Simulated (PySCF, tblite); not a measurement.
# C5H7N3: changes of charge, part 3 of 4

tblite 0.8.0 and PySCF 2.14.0. Atoms count from 0. Earlier steps stand in the parts before.

### Step 20. Single point (C5H7N3): PBE0-D3(BJ)/ma-def2-SVP

Geometry: B3LYP/6-31G*, that of another charge or spin state.

Job settings and geometry (Å):

```
{"job": {"kind": "sp", "xc": "PBE0", "basis": "ma-def2-SVP", "d3": "d3bj", "grid": 2}, "charge": 0, "multiplicity": 1}
C     -2.296433    -0.724088     0.192714
C     -1.024353     0.056901     0.025006
C     -1.000825     1.419133    -0.177532
N      0.118366     2.169010    -0.334222
N      1.319857     1.433460    -0.274588
C      1.245110     0.126154    -0.078008
C      2.582729    -0.589042    -0.026149
N      0.161066    -0.670060     0.084742
H     -2.324417    -1.252527     1.160984
H     -3.181194    -0.075846     0.133688
H     -2.395333    -1.507901    -0.577567
H     -1.940437     1.980986    -0.222313
H      3.398494     0.123572    -0.179006
H      2.715160    -1.093255     0.941544
H      2.631234    -1.372037    -0.795840
```

Log:

```text
coarse grid: 12960 points
cycle   1  E = -358.2114882957  dE =  9.712e-01  |g| = 4.246e-01  |ddm| = 5.686e+00
cycle   2  E = -358.1981571871  dE =  1.333e-02  |g| = 4.977e-01  |ddm| = 2.654e+00
cycle   3  E = -358.2496997454  dE = -5.154e-02  |g| = 1.425e-01  |ddm| = 1.161e+00
cycle   4  E = -358.2537529750  dE = -4.053e-03  |g| = 5.528e-02  |ddm| = 3.222e-01
cycle   5  E = -358.2544861347  dE = -7.332e-04  |g| = 1.198e-02  |ddm| = 1.186e-01
cycle   6  E = -358.2545091543  dE = -2.302e-05  |g| = 6.452e-03  |ddm| = 2.855e-02
cycle   7  E = -358.2545191188  dE = -9.964e-06  |g| = 1.966e-03  |ddm| = 1.695e-02
final grid: 126624 points
cycle   8  E = -358.2963940844  dE = -2.891e-05  |g| = 6.760e-03  |ddm| = 8.737e-02
cycle   9  E = -358.2963849572  dE =  9.127e-06  |g| = 9.063e-03  |ddm| = 2.425e-02
cycle  10  E = -358.2964044849  dE = -1.953e-05  |g| = 2.671e-03  |ddm| = 1.796e-02
cycle  11  E = -358.2964063096  dE = -1.825e-06  |g| = 2.995e-04  |ddm| = 5.248e-03
cycle  12  E = -358.2964063260  dE = -1.647e-08  |g| = 1.555e-04  |ddm| = 7.069e-04
cycle  13  E = -358.2964063311  dE = -5.075e-09  |g| = 6.238e-05  |ddm| = 3.812e-04
converged SCF energy = -358.2964063311
```

Wall time 9.4 s (1 thread of Arm Neoverse V1, shared host); peak memory 0.62 GiB.

### Step 21. Single point (C₅H₇N₃− (doublet), C[C]1C=N[N-]C(C)=N1): PBE0-D3(BJ)/ma-def2-SVP

Geometry: B3LYP/6-31G*.

Settings changed since step 20:

```diff
@@ -1,2 +1,2 @@
-{"job": {"kind": "sp", "xc": "PBE0", "basis": "ma-def2-SVP", "d3": "d3bj", "grid": 2}, "charge": 0, "multiplicity": 1}
+{"job": {"kind": "sp", "xc": "PBE0", "basis": "ma-def2-SVP", "d3": "d3bj", "grid": 2}, "charge": -1, "multiplicity": 2}
 C     -2.296433    -0.724088     0.192714
```

Log:

```text
final grid: 126624 points
cycle   1  E = -358.2610505948  dE =  2.180e-02  |g| = 3.460e-01  |ddm| = 2.337e+00
cycle   2  E = -358.2079769008  dE =  5.307e-02  |g| = 4.913e-01  |ddm| = 2.237e+00
cycle   3  E = -358.3217164447  dE = -1.137e-01  |g| = 8.933e-02  |ddm| = 9.308e-01
cycle   4  E = -358.3255355651  dE = -3.819e-03  |g| = 2.516e-02  |ddm| = 2.344e-01
cycle   5  E = -358.3258010269  dE = -2.655e-04  |g| = 1.491e-02  |ddm| = 9.048e-02
cycle   6  E = -358.3259197973  dE = -1.188e-04  |g| = 3.198e-03  |ddm| = 4.424e-02
cycle   7  E = -358.3259280449  dE = -8.248e-06  |g| = 2.337e-03  |ddm| = 1.287e-02
cycle   8  E = -358.3259327723  dE = -4.727e-06  |g| = 8.072e-04  |ddm| = 8.712e-03
cycle   9  E = -358.3259332028  dE = -4.305e-07  |g| = 2.706e-04  |ddm| = 3.962e-03
cycle  10  E = -358.3259332767  dE = -7.394e-08  |g| = 1.383e-04  |ddm| = 9.935e-04
cycle  11  E = -358.3259332964  dE = -1.969e-08  |g| = 8.587e-05  |ddm| = 7.028e-04
cycle  12  E = -358.3259333060  dE = -9.545e-09  |g| = 4.782e-05  |ddm| = 3.356e-04
converged SCF energy = -358.3259333060
```

Wall time 21 s (1 thread of Arm Neoverse V1, shared host); peak memory 0.66 GiB.

### Step 22. Single point (C5H7N3− (doublet), C[C]1C=N[N-]C(C)=N1): PBE0-D3(BJ)/ma-def2-SVP in N,N-dimethylformamide

Geometry: B3LYP/6-31G*.

Settings changed since step 21:

```diff
@@ -1,2 +1,2 @@
-{"job": {"kind": "sp", "xc": "PBE0", "basis": "ma-def2-SVP", "d3": "d3bj", "grid": 2}, "charge": -1, "multiplicity": 2}
+{"job": {"kind": "sp", "xc": "PBE0", "basis": "ma-def2-SVP", "d3": "d3bj", "grid": 2, "solvent": "N,N-dimethylformamide"}, "charge": -1, "multiplicity": 2}
 C     -2.296433    -0.724088     0.192714
```

Log:

```text
final grid: 126624 points
cycle   1  E = -358.4209680642  dE = -4.049e-03  |g| = 4.929e-02  |ddm| = 1.447e+00
cycle   2  E = -358.4191085759  dE =  1.859e-03  |g| = 8.039e-02  |ddm| = 2.538e-01
cycle   3  E = -358.4222330766  dE = -3.125e-03  |g| = 1.098e-02  |ddm| = 1.297e-01
cycle   4  E = -358.4222927298  dE = -5.965e-05  |g| = 3.045e-03  |ddm| = 2.197e-02
cycle   5  E = -358.4222972122  dE = -4.482e-06  |g| = 1.449e-03  |ddm| = 1.022e-02
cycle   6  E = -358.4222985102  dE = -1.298e-06  |g| = 3.840e-04  |ddm| = 5.970e-03
cycle   7  E = -358.4222986477  dE = -1.375e-07  |g| = 1.190e-04  |ddm| = 1.536e-03
cycle   8  E = -358.4222986699  dE = -2.217e-08  |g| = 1.085e-04  |ddm| = 5.401e-04
cycle   9  E = -358.4222986800  dE = -1.018e-08  |g| = 3.088e-05  |ddm| = 2.968e-04
cycle  10  E = -358.4222986812  dE = -1.173e-09  |g| = 2.832e-05  |ddm| = 1.174e-04
converged SCF energy = -358.4222986812
```

It took 18 s on 1 thread of Arm Neoverse V1, shared host; peak memory 0.74 GiB.

### Step 23. Single point (C5H7N3− (doublet), C[C]1C=N[N-]C(C)=N1): PBE0-D3(BJ)/ma-def2-SVP in dimethylsulfoxide

Geometry: B3LYP/6-31G*.

Settings changed since step 22:

```diff
@@ -1,2 +1,2 @@
-{"job": {"kind": "sp", "xc": "PBE0", "basis": "ma-def2-SVP", "d3": "d3bj", "grid": 2, "solvent": "N,N-dimethylformamide"}, "charge": -1, "multiplicity": 2}
+{"job": {"kind": "sp", "xc": "PBE0", "basis": "ma-def2-SVP", "d3": "d3bj", "grid": 2, "solvent": "dimethylsulfoxide"}, "charge": -1, "multiplicity": 2}
 C     -2.296433    -0.724088     0.192714
```

Log:

```text
final grid: 126624 points
cycle   1  E = -358.4215987144  dE = -4.123e-03  |g| = 4.957e-02  |ddm| = 1.455e+00
cycle   2  E = -358.4197295843  dE =  1.869e-03  |g| = 8.072e-02  |ddm| = 2.558e-01
cycle   3  E = -358.4228789440  dE = -3.149e-03  |g| = 1.103e-02  |ddm| = 1.299e-01
cycle   4  E = -358.4229390506  dE = -6.011e-05  |g| = 3.072e-03  |ddm| = 2.207e-02
cycle   5  E = -358.4229436279  dE = -4.577e-06  |g| = 1.468e-03  |ddm| = 1.040e-02
cycle   6  E = -358.4229449587  dE = -1.331e-06  |g| = 3.878e-04  |ddm| = 6.039e-03
cycle   7  E = -358.4229450986  dE = -1.399e-07  |g| = 1.202e-04  |ddm| = 1.546e-03
cycle   8  E = -358.4229451212  dE = -2.258e-08  |g| = 1.097e-04  |ddm| = 5.454e-04
cycle   9  E = -358.4229451315  dE = -1.038e-08  |g| = 3.110e-05  |ddm| = 2.995e-04
cycle  10  E = -358.4229451327  dE = -1.195e-09  |g| = 2.857e-05  |ddm| = 1.182e-04
converged SCF energy = -358.4229451327
```

Run time: 18 s. Hardware: 1 thread of Arm Neoverse V1, shared host; peak memory 0.73 GiB.

### Step 24. Changes of charge: PBE0-D3(BJ)/ma-def2-SVP

This step combines the energies above: geometries from B3LYP/6-31G*, zero-point and thermal terms from GFN2-xTB.

Job settings and geometry (Å):

```
{"job": {"kind": "rx", "dirs": [1, -1], "geom": {"xc": "B3LYP", "basis": "6-31G*", "grid": 1}, "level": {"xc": "PBE0", "basis": "ma-def2-SVP", "d3": "d3bj", "solvents": ["N,N-dimethylformamide", "dimethylsulfoxide"]}}, "charge": 0, "multiplicity": 1}
C     -2.286590    -0.782140     0.120337
C     -1.016094     0.012377    -0.012261
C     -1.020730     1.395005    -0.284313
N      0.100185     2.094296    -0.411260
N      1.270870     1.459380    -0.274928
C      1.254600     0.145836    -0.014317
C      2.584826    -0.537466     0.135217
N      0.147791    -0.615153     0.126002
H     -2.055431    -1.794285     0.458898
H     -2.976091    -0.311044     0.830195
H     -2.806457    -0.845243    -0.843849
H     -1.947390     1.952473    -0.401163
H      3.394289     0.179359    -0.012092
H      2.670855    -0.987489     1.130677
H      2.676548    -1.350039    -0.593984
```

Output (the driver's rows laid out field by field):

```text
ionisation and electron attachment, PBE0-D3(BJ)/ma-def2-SVP // B3LYP/6-31G*

row 1
  change                  oxidation
  charge                  1
  multiplicity            2
  vertical_ev             8.9266
  vertical_s2             0.758
  formula                 C5H7N3
  smiles                  C[C]1C=[N+]=NC(C)=N1
  kept                    yes
  pieces                  1
  point_group             C1
  adiabatic_electronic_ev 8.2551
  adiabatic_ev            8.2282
  free_energy_ev          8.2188
  s2                      0.756
  bonds_moved             3 4 1.339 1.24; 4 5 1.339 1.367; 1 2 1.409 1.435; 5 6 1.503 1.483
  spin_on                 4 N 0.41; 3 N 0.358; 7 N 0.181
  charge_moved            4 N 0.215; 3 N 0.215; 7 N 0.128
  vertical_back_ev        7.841
  relaxation_parent_ev    0.4141
  relaxation_ion_ev       0.6715
  reorganisation_ev       1.0856
  solution                solvent N,N-dimethylformamide, absolute_potential_v 6.272, solvation_parent_kj -35.03, solvation_ion_kj -222.87; solvent dimethylsulfoxide, absolute_potential_v 6.262, solvation_parent_kj -35.38, solvation_ion_kj -224.19

row 2
  change                  reduction
  charge                  -1
  multiplicity            2
  vertical_ev             0.1728
  vertical_s2             0.764
  formula                 C5H7N3
  smiles                  C[C]1C=N[N-]C(C)=N1
  kept                    yes
  pieces                  1
  point_group             Cs
  faults                  imaginary_mode
  adiabatic_electronic_ev 0.4136
  adiabatic_ev            0.483
  free_energy_ev          0.4889
  s2                      0.766
  bonds_moved             3 4 1.339 1.41; 1 7 1.329 1.392; 1 2 1.409 1.377; 2 3 1.327 1.356
  spin_on                 3 N 0.452; 7 N 0.308; 1 C 0.205; 4 N 0.139
  charge_moved            3 N -0.216; 7 N -0.201; 4 N -0.141; 1 C -0.127
  vertical_back_ev        0.8035
  relaxation_parent_ev    0.3898
  relaxation_ion_ev       0.2409
  reorganisation_ev       0.6307
  solution                solvent N,N-dimethylformamide, absolute_potential_v 2.748, solvation_parent_kj -35.03, solvation_ion_kj -253.01; solvent dimethylsulfoxide, absolute_potential_v 2.762, solvation_parent_kj -35.38, solvation_ion_kj -254.7
```

It took 6.7 min on 1 thread of Arm Neoverse V1, shared host; peak memory 0.73 GiB.

Energy taken up on oxidation, or given off on reduction (eV; adiabatic with zero-point energy):

```csv
change,product,vertical,adiabatic,free energy,reorganisation,⟨S²⟩
oxidation (multiplicity 2),C[C]1C=[N+]=NC(C)=N1,8.93,8.23,8.22,1.09,0.76
reduction (multiplicity 2),C[C]1C=N[N-]C(C)=N1,0.17,0.48,0.49,0.63,0.77
```

On oxidation to multiplicity 2 charge changes most on N4 (+0.21 e), N3 (+0.21 e), N7 (+0.13 e); the spin sits on N4 (0.41), N3 (0.36), N7 (0.18); the bond N3–N4 goes from 1.339 to 1.240 Å; the absolute potential is 6.27 V in N,N-dimethylformamide, 6.26 V in dimethylsulfoxide.

On reduction to multiplicity 2 charge changes most on N3 (-0.22 e), N7 (-0.20 e), N4 (-0.14 e); the spin sits on N3 (0.45), N7 (0.31), C1 (0.20); the bond N3–N4 goes from 1.339 to 1.410 Å; the absolute potential is 2.75 V in N,N-dimethylformamide, 2.76 V in dimethylsulfoxide.

The driver flags rows whose values are rough: an imaginary mode (reduction).

### Step 25. Single point (C5H7N3): PBE0/6-31G*

Geometry: B3LYP/6-31G*.

Settings changed since step 24:

```diff
@@ -1,2 +1,2 @@
-{"job": {"kind": "rx", "dirs": [1, -1], "geom": {"xc": "B3LYP", "basis": "6-31G*", "grid": 1}, "level": {"xc": "PBE0", "basis": "ma-def2-SVP", "d3": "d3bj", "solvents": ["N,N-dimethylformamide", "dimethylsulfoxide"]}}, "charge": 0, "multiplicity": 1}
+{"job": {"kind": "sp", "xc": "PBE0", "basis": "6-31G*", "grid": 2}, "charge": 0, "multiplicity": 1}
 C     -2.286590    -0.782140     0.120337
```

Log:

```text
coarse grid: 12960 points
cycle   1  E = -358.5718764411  dE =  1.222e+00  |g| = 4.323e-01  |ddm| = 4.030e+00
cycle   2  E = -358.5675615876  dE =  4.315e-03  |g| = 4.704e-01  |ddm| = 7.765e-01
cycle   3  E = -358.6150503666  dE = -4.749e-02  |g| = 9.797e-02  |ddm| = 4.142e-01
cycle   4  E = -358.6167244113  dE = -1.674e-03  |g| = 4.580e-02  |ddm| = 1.104e-01
cycle   5  E = -358.6172285994  dE = -5.042e-04  |g| = 1.071e-02  |ddm| = 5.252e-02
cycle   6  E = -358.6172533087  dE = -2.471e-05  |g| = 4.648e-03  |ddm| = 1.419e-02
cycle   7  E = -358.6172582832  dE = -4.975e-06  |g| = 1.175e-03  |ddm| = 4.762e-03
final grid: 126624 points
cycle   8  E = -358.5477615132  dE = -3.335e-05  |g| = 6.995e-03  |ddm| = 2.549e-02
cycle   9  E = -358.5477562613  dE =  5.252e-06  |g| = 8.600e-03  |ddm| = 1.499e-02
cycle  10  E = -358.5477728283  dE = -1.657e-05  |g| = 2.631e-03  |ddm| = 9.161e-03
cycle  11  E = -358.5477745803  dE = -1.752e-06  |g| = 2.421e-04  |ddm| = 2.686e-03
cycle  12  E = -358.5477745924  dE = -1.210e-08  |g| = 1.206e-04  |ddm| = 3.501e-04
cycle  13  E = -358.5477745956  dE = -3.173e-09  |g| = 2.890e-05  |ddm| = 1.169e-04
converged SCF energy = -358.5477745956
```

Wall time 5.7 s (1 thread of Arm Neoverse V1, shared host); peak memory 0.64 GiB.

### Step 26. Single point (C5H7N3+ (doublet)): PBE0/6-31G*

Geometry: B3LYP/6-31G*, that of another charge or spin state.

Settings changed since step 25:

```diff
@@ -1,2 +1,2 @@
-{"job": {"kind": "sp", "xc": "PBE0", "basis": "6-31G*", "grid": 2}, "charge": 0, "multiplicity": 1}
+{"job": {"kind": "sp", "xc": "PBE0", "basis": "6-31G*", "grid": 2}, "charge": 1, "multiplicity": 2}
 C     -2.286590    -0.782140     0.120337
```

Log:

```text
final grid: 126624 points
cycle   1  E = -358.0593397580  dE =  1.170e-01  |g| = 5.652e-01  |ddm| = 9.370e-01
cycle   2  E = -357.2319072016  dE =  8.274e-01  |g| = 1.337e+00  |ddm| = 1.786e+00
cycle   3  E = -358.2166870399  dE = -9.848e-01  |g| = 1.397e-01  |ddm| = 1.368e+00
cycle   4  E = -358.2196716041  dE = -2.985e-03  |g| = 1.264e-01  |ddm| = 2.469e-01
cycle   5  E = -358.2263850297  dE = -6.713e-03  |g| = 3.927e-02  |ddm| = 1.102e-01
cycle   6  E = -358.2270304786  dE = -6.454e-04  |g| = 2.132e-02  |ddm| = 4.242e-02
cycle   7  E = -358.2272039096  dE = -1.734e-04  |g| = 1.246e-02  |ddm| = 1.510e-02
cycle   8  E = -358.2272967446  dE = -9.284e-05  |g| = 5.863e-03  |ddm| = 1.713e-02
cycle   9  E = -358.2273271101  dE = -3.037e-05  |g| = 1.599e-03  |ddm| = 1.279e-02
cycle  10  E = -358.2273308201  dE = -3.710e-06  |g| = 7.682e-04  |ddm| = 4.942e-03
cycle  11  E = -358.2273317204  dE = -9.003e-07  |g| = 6.020e-04  |ddm| = 2.884e-03
cycle  12  E = -358.2273320453  dE = -3.250e-07  |g| = 1.090e-04  |ddm| = 1.487e-03
cycle  13  E = -358.2273320673  dE = -2.192e-08  |g| = 7.903e-05  |ddm| = 4.309e-04
cycle  14  E = -358.2273320740  dE = -6.749e-09  |g| = 4.659e-05  |ddm| = 1.584e-04
converged SCF energy = -358.2273320740
```

It took 14 s on 1 thread of Arm Neoverse V1, shared host; peak memory 0.64 GiB.

### Step 27. Single point (C5H7N3): PBE0/6-31G*

Geometry: B3LYP/6-31G*, that of another charge or spin state.

Job settings and geometry (Å):

```
{"job": {"kind": "sp", "xc": "PBE0", "basis": "6-31G*", "grid": 2}, "charge": 0, "multiplicity": 1}
C     -2.296183    -0.786138     0.124035
C     -1.035493     0.013992    -0.012232
C     -1.080483     1.421215    -0.291400
N      0.093429     2.009043    -0.400104
N      1.186934     1.436584    -0.277367
C      1.297128     0.100909    -0.009248
C      2.630106    -0.534382     0.130991
N      0.148594    -0.560378     0.113003
H     -2.070657    -1.785506     0.497638
H     -2.998707    -0.285106     0.798430
H     -2.783437    -0.872757    -0.855848
H     -1.990683     1.997727    -0.410910
H      3.423864     0.199826    -0.012412
H      2.717137    -0.988502     1.125050
H      2.730916    -1.341867    -0.603590
```

Log:

```text
coarse grid: 12960 points
cycle   1  E = -358.5503807534  dE =  1.416e+00  |g| = 4.420e-01  |ddm| = 4.080e+00
cycle   2  E = -358.5460191583  dE =  4.362e-03  |g| = 4.848e-01  |ddm| = 8.268e-01
cycle   3  E = -358.5964790828  dE = -5.046e-02  |g| = 8.963e-02  |ddm| = 4.237e-01
cycle   4  E = -358.5979004113  dE = -1.421e-03  |g| = 4.019e-02  |ddm| = 9.868e-02
cycle   5  E = -358.5982707237  dE = -3.703e-04  |g| = 1.218e-02  |ddm| = 4.942e-02
cycle   6  E = -358.5983034378  dE = -3.271e-05  |g| = 4.681e-03  |ddm| = 1.553e-02
cycle   7  E = -358.5983087246  dE = -5.287e-06  |g| = 6.190e-04  |ddm| = 4.569e-03
final grid: 126624 points
cycle   8  E = -358.5287170159  dE = -3.534e-05  |g| = 6.527e-03  |ddm| = 2.541e-02
cycle   9  E = -358.5287185876  dE = -1.572e-06  |g| = 6.321e-03  |ddm| = 1.333e-02
cycle  10  E = -358.5287283122  dE = -9.725e-06  |g| = 1.000e-03  |ddm| = 6.170e-03
cycle  11  E = -358.5287285381  dE = -2.259e-07  |g| = 3.052e-04  |ddm| = 1.174e-03
cycle  12  E = -358.5287285587  dE = -2.065e-08  |g| = 1.088e-04  |ddm| = 3.826e-04
cycle  13  E = -358.5287285615  dE = -2.724e-09  |g| = 2.712e-05  |ddm| = 1.140e-04
converged SCF energy = -358.5287285615
```

Run time: 5.8 s. Hardware: 1 thread of Arm Neoverse V1, shared host; peak memory 0.64 GiB.

### Step 28. Single point (C5H7N3+ (doublet), C[C]1C=[N+]=NC(C)=N1): PBE0/6-31G*

Geometry: B3LYP/6-31G*.

Settings changed since step 27:

```diff
@@ -1,2 +1,2 @@
-{"job": {"kind": "sp", "xc": "PBE0", "basis": "6-31G*", "grid": 2}, "charge": 0, "multiplicity": 1}
+{"job": {"kind": "sp", "xc": "PBE0", "basis": "6-31G*", "grid": 2}, "charge": 1, "multiplicity": 2}
 C     -2.296183    -0.786138     0.124035
```

Log:

```text
final grid: 126624 points
cycle   1  E = -358.0771190289  dE =  1.179e-01  |g| = 5.732e-01  |ddm| = 9.681e-01
cycle   2  E = -357.3651949855  dE =  7.119e-01  |g| = 1.272e+00  |ddm| = 1.719e+00
cycle   3  E = -358.2414968867  dE = -8.763e-01  |g| = 1.195e-01  |ddm| = 1.270e+00
cycle   4  E = -358.2440618245  dE = -2.565e-03  |g| = 1.042e-01  |ddm| = 2.096e-01
cycle   5  E = -358.2488213233  dE = -4.759e-03  |g| = 2.807e-02  |ddm| = 9.092e-02
cycle   6  E = -358.2491665508  dE = -3.452e-04  |g| = 1.423e-02  |ddm| = 2.988e-02
cycle   7  E = -358.2492511187  dE = -8.457e-05  |g| = 8.018e-03  |ddm| = 1.238e-02
cycle   8  E = -358.2492938602  dE = -4.274e-05  |g| = 3.486e-03  |ddm| = 1.306e-02
cycle   9  E = -358.2493033251  dE = -9.465e-06  |g| = 9.838e-04  |ddm| = 6.661e-03
cycle  10  E = -358.2493043874  dE = -1.062e-06  |g| = 4.469e-04  |ddm| = 2.410e-03
cycle  11  E = -358.2493046099  dE = -2.225e-07  |g| = 3.004e-04  |ddm| = 1.340e-03
cycle  12  E = -358.2493046727  dE = -6.282e-08  |g| = 8.496e-05  |ddm| = 4.722e-04
cycle  13  E = -358.2493046802  dE = -7.499e-09  |g| = 4.371e-05  |ddm| = 2.279e-04
converged SCF energy = -358.2493046802
```

Run time: 13 s. Hardware: 1 thread of Arm Neoverse V1, shared host; peak memory 0.64 GiB.

[end of part 3 of 4]
